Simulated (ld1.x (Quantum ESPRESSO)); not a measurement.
**Tantalum: generating and testing an ultrasoft potential**

Do these settings give a usable potential? It is generated, then checked for transferability, scattering, ghosts and hardness.

The numbers are computed with ld1.x (Quantum ESPRESSO) 7.5 (PBEsol, scalar-relativistic, spin-unpolarised reference atom).

## Step 1: Starting point

The settings as typed:

```
element                 : tantalum (Ta, Z = 73)
type                    : ultrasoft
frozen core             : [Kr] 4d10 4f14 5s2
valence charge          : 11
reference configuration : 5p6 5d3.5 6s1.5 6p0
partial waves           : 6s (bound): rcut 2.10, rcutus 2.60 bohr; 6s channel at 0.25 Ry: rcut 2.10, rcutus 2.60 bohr; 5p (bound): rcut 2.05, rcutus 2.30 bohr; 6p (bound, empty): rcut 2.05, rcutus 2.30 bohr; 5d (bound): rcut 1.55, rcutus 1.90 bohr; 5d channel at 3.65 Ry: rcut 1.55, rcutus 1.90 bohr
local potential         : all-electron potential smoothed inside 1.55 bohr (lloc = -1)
core correction         : not asked for
augmentation charge     : built from norm-conserving waves at rcut, not smoothed further
```

The nodes and maxima of the atom's own shells, from an earlier all-electron run, set the scale for the radii.

All-electron outer shells of the reference configuration (PBEsol, scalar-relativistic, ld1.x):

```
shell  level (eV)  outermost node (bohr)  outermost maximum (bohr)
   5s      -72.13                   0.54                      0.98
   5p      -38.58                   0.58                      1.13
   4f      -23.82                      –                      0.44
   6s       -5.21                   1.32                      2.78
   5d       -3.11                   0.65                      1.60
   6p       -1.26                   1.60                      3.94
```

## Step 2: Generation

Contents of Ta.in:

```
 &input
   title='Ta', zed=73., rel=1, dft='PBESOL', iswitch=3,
   config='[Xe] 4f14 5d3.5 6s1.5 6p0',
   nld=3, rlderiv=2.85, eminld=-5.0, emaxld=5.0, deld=0.02
 /
 &inputp
   pseudotype=3, tm=.true., lloc=-1, rcloc=1.55,
   nlcc=.false.,
   file_pseudopw='Ta.UPF', file_wfcaegen='ae.wfc', file_wfcncgen='nc.wfc', file_beta='beta', file_chi='chi', file_wfcusgen='us.wfc'
 /
6
6S  1  0   1.50   0.00  2.10  2.60  0.0
6S  1  0   0.00   0.25  2.10  2.60  0.0
5P  2  1   6.00   0.00  2.05  2.30  0.0
6P  3  1   0.00   0.00  2.05  2.30  0.0
5D  3  2   3.50   0.00  1.55  1.90  0.0
5D  3  2   0.00   3.65  1.55  1.90  0.0
 &test
   configts(1)='5p6 5d3.5 6s1.5 6p0'
 /
```

Started as:

```
$ ld1.x < Ta.in > Ta.out
```

The output, Ta.out (without the banner and most projector matrices):

```text
     Program LD1 v.7.5
     --------------------------- All-electron run ----------------------------

     Ta
     scalar relativistic calculation

     atomic number is 73.00
     dft =PBESOL   lsd =0 sic =0 latt =0  beta=0.20 tr2=1.0E-14
     Exchange-correlation= PBESOL
                           (   1   4  10   8   0   0   0)
     mesh =1273 r(mesh) = 100.43799 a.u. xmin = -7.00 dx = 0.01250
     1 Ry =  13.60569312 eV, c = 137.03599908

     n l     nl                  e(Ry)          e(Ha)          e(eV)
     1 0     1S 1( 2.00)     -4949.8424     -2474.9212    -67346.0367
     2 0     2S 1( 2.00)      -850.3975      -425.1987    -11570.2470
     2 1     2P 1( 6.00)      -745.2667      -372.6334    -10139.8703
     3 0     3S 1( 2.00)      -194.7438       -97.3719     -2649.6247
     3 1     3P 1( 6.00)      -163.4813       -81.7407     -2224.2765
     4 0     4S 1( 2.00)       -39.6286       -19.8143      -539.1739
     4 1     4P 1( 6.00)       -29.3732       -14.6866      -399.6432
     3 2     3D 1(10.00)      -127.0020       -63.5010     -1727.9499
     5 0     5S 1( 2.00)        -5.3016        -2.6508       -72.1317
     5 1     5P 1( 6.00)        -2.8358        -1.4179       -38.5825
     4 2     4D 1(10.00)       -16.2524        -8.1262      -221.1247
     4 3     4F 1(14.00)        -1.7511        -0.8756       -23.8253
     5 2     5D 1( 3.50)        -0.2283        -0.1141        -3.1056
     6 0     6S 1( 1.50)        -0.3831        -0.1915        -5.2121
     6 1     6P 1( 0.00)        -0.0927        -0.0464        -1.2618

     final scf error:  8.8E-15 reached in  26 iterations

     Etot =  -31199.749461 Ry,  -15599.874730 Ha, -424494.216680 eV

     Ekin =   34283.053389 Ry,   17141.526694 Ha,  466444.703728 eV
     Encl =  -77074.434391 Ry,  -38537.217195 Ha,-1048651.101948 eV
     Eh   =   12212.583526 Ry,    6106.291763 Ha,  166160.663697 eV
     Exc  =    -620.951985 Ry,    -310.475993 Ha,   -8448.482157 eV

     normalization and overlap integrals

     s(1S/1S) =  1.000000  <r> =   0.0187  <r2> =    0.0005  r(max) =   0.0116
     s(2S/2S) =  1.000000  <r> =   0.0790  <r2> =    0.0074  r(max) =   0.0670
     s(2P/2P) =  1.000000  <r> =   0.0706  <r2> =    0.0061  r(max) =   0.0549
     s(3S/3S) =  1.000000  <r> =   0.2049  <r2> =    0.0480  r(max) =   0.1891
     s(3P/3P) =  1.000000  <r> =   0.2049  <r2> =    0.0487  r(max) =   0.1868
     s(4S/4S) =  1.000000  <r> =   0.4588  <r2> =    0.2377  r(max) =   0.4315
     s(4P/4P) =  1.000000  <r> =   0.4878  <r2> =    0.2708  r(max) =   0.4480
     s(3D/3D) =  1.000000  <r> =   0.1857  <r2> =    0.0404  r(max) =   0.1510
     s(5S/5S) =  1.000000  <r> =   1.1008  <r2> =    1.3633  r(max) =   0.9847
     s(5P/5P) =  1.000000  <r> =   1.2970  <r2> =    1.9129  r(max) =   1.1298
     s(4D/4D) =  1.000000  <r> =   0.5232  <r2> =    0.3175  r(max) =   0.4593
     s(4F/4F) =  1.000000  <r> =   0.6399  <r2> =    0.5222  r(max) =   0.4424
     s(5D/5D) =  1.000000  <r> =   2.3215  <r2> =    6.7345  r(max) =   1.6033
     s(6S/6S) =  1.000000  <r> =   3.3343  <r2> =   12.7059  r(max) =   2.7789
     s(6P/6P) =  1.000000  <r> =   5.0507  <r2> =   30.0285  r(max) =   3.9434

     ------------------------ End of All-electron run ------------------------

     --------------------- Generating US pseudopotential ---------------------

      Generating local potential from pseudized AE potential:
      Matching radius rcloc =   1.5500

      Local pseudo, rcloc= 1.544 Estimated cut-off energy=    10.52 Ry

      Wfc   6S  rcut= 2.085  Using Troullier-Martins method
      Wfc-us  6S rcutus= 2.610  Estimated cut-off energy=     6.35 Ry

      Wfc   6S  rcut= 2.085  Using Troullier-Martins method
      Wfc-us  6S rcutus= 2.610  Estimated cut-off energy=     7.22 Ry

      Wfc   5P  rcut= 2.033  Using Troullier-Martins method
      Wfc-us  5P rcutus= 2.304  Estimated cut-off energy=    16.42 Ry

      Wfc   6P  rcut= 2.033  Using Troullier-Martins method
      Wfc-us  6P rcutus= 2.304  Estimated cut-off energy=    30.75 Ry

      Wfc   5D  rcut= 1.544  Using Troullier-Martins method
      Wfc-us  5D rcutus= 1.886  Estimated cut-off energy=    31.64 Ry

      Wfc   5D  rcut= 1.544  Using Troullier-Martins method
      Wfc-us  5D rcutus= 1.886  Estimated cut-off energy=    53.55 Ry

     ------------------- End of pseudopotential generation -------------------

     [... the all-electron block is printed once more ...]


     Computing logarithmic derivative in   2.86713
     Message from routine run_pseudo:
     Warning: convergence not achieved
     Computing logarithmic derivative in   2.86713
     Computing the partial wave expansion
     R is outside the sphere for l=    0 j= 0.00
     R is outside the sphere for l=    0 j= 0.00
     R is outside the sphere for l=    1 j= 0.00
     R is outside the sphere for l=    1 j= 0.00
     R is outside the sphere for l=    2 j= 0.00
     R is outside the sphere for l=    2 j= 0.00

     ---------------------- Testing the pseudopotential ----------------------

     Ta
     scalar relativistic calculation

     atomic number is 73.00   valence charge is 11.00
     dft =PBESOL   lsd =0 sic =0 latt =0  beta=0.20 tr2=1.0E-14
     mesh =1273 r(mesh) = 100.43799 xmin = -7.00 dx = 0.01250

     n l     nl             e AE (Ry)        e PS (Ry)    De AE-PS (Ry)
     2 1     5P   1( 6.00)       -2.83576       -2.83576       -0.00000
     3 2     5D   1( 3.50)       -0.22826       -0.22826       -0.00000
     1 0     6S   1( 1.50)       -0.38308       -0.38308        0.00000
     3 1     6P   1( 0.00)       -0.09274       -0.05438       -0.03836  !

     eps = 1.7E-12  iter =201

     Etot =  -31199.749461 Ry,  -15599.874730 Ha, -424494.216680 eV
     Etotps =   -76.039069 Ry,     -38.019534 Ha,   -1034.564236 eV

     Ekin =      21.127711 Ry,      10.563856 Ha,     287.457153 eV
     Encl =    -167.336676 Ry,     -83.668338 Ha,   -2276.731455 eV
     Ehrt =      60.599645 Ry,      30.299823 Ha,     824.500177 eV
     Ecxc =      -9.649416 Ry,      -4.824708 Ha,    -131.286995 eV
     Epseu=      19.219666 Ry,       9.609833 Ha,     261.496884 eV

     ---------------------- End of pseudopotential test ----------------------
```

It took 7 s on 1 thread of Intel Xeon Platinum 8259CL at 2.50GHz, shared host. This counts the later configuration tests of the new file too.

Partial waves on a coarse radial grid (AE all-electron, PS pseudo):

```tsv
r (bohr)	6s AE	6s PS	5d AE	5d PS
0.130	-0.1077	0.0161	0.1872	0.0023
0.260	0.0682	0.0331	-0.1217	0.0178
0.390	0.1698	0.0519	-0.2926	0.0562
0.520	0.0140	0.0732	-0.1992	0.1216
0.650	-0.1687	0.0976	0.0011	0.2113
0.780	-0.2708	0.1255	0.2062	0.3166
0.910	-0.2825	0.1570	0.3770	0.4252
1.040	-0.2275	0.1921	0.5048	0.5242
1.170	-0.1332	0.2304	0.5928	0.6035
1.300	-0.0215	0.2715	0.6481	0.6575
1.430	0.0928	0.3144	0.6782	0.6863
1.560	0.2005	0.3583	0.6895	0.6945
1.690	0.2967	0.4021	0.6873	0.6889
1.820	0.3793	0.4446	0.6756	0.6757
1.950	0.4477	0.4846	0.6576	0.6576
2.080	0.5027	0.5210	0.6354	0.6354
2.210	0.5452	0.5527	0.6106	0.6106
2.340	0.5767	0.5789	0.5845	0.5845
2.470	0.5983	0.5986	0.5578	0.5578
2.600	0.6116	0.6116	0.5311	0.5311
2.730	0.6176	0.6176	0.5046	0.5046
2.860	0.6175	0.6175	0.4787	0.4787
2.990	0.6123	0.6123	0.4535	0.4535
3.120	0.6029	0.6029	0.4291	0.4291
3.250	0.5900	0.5900	0.4056	0.4056
3.380	0.5743	0.5743	0.3830	0.3830
```

(Part 1 of 2 ends here.)
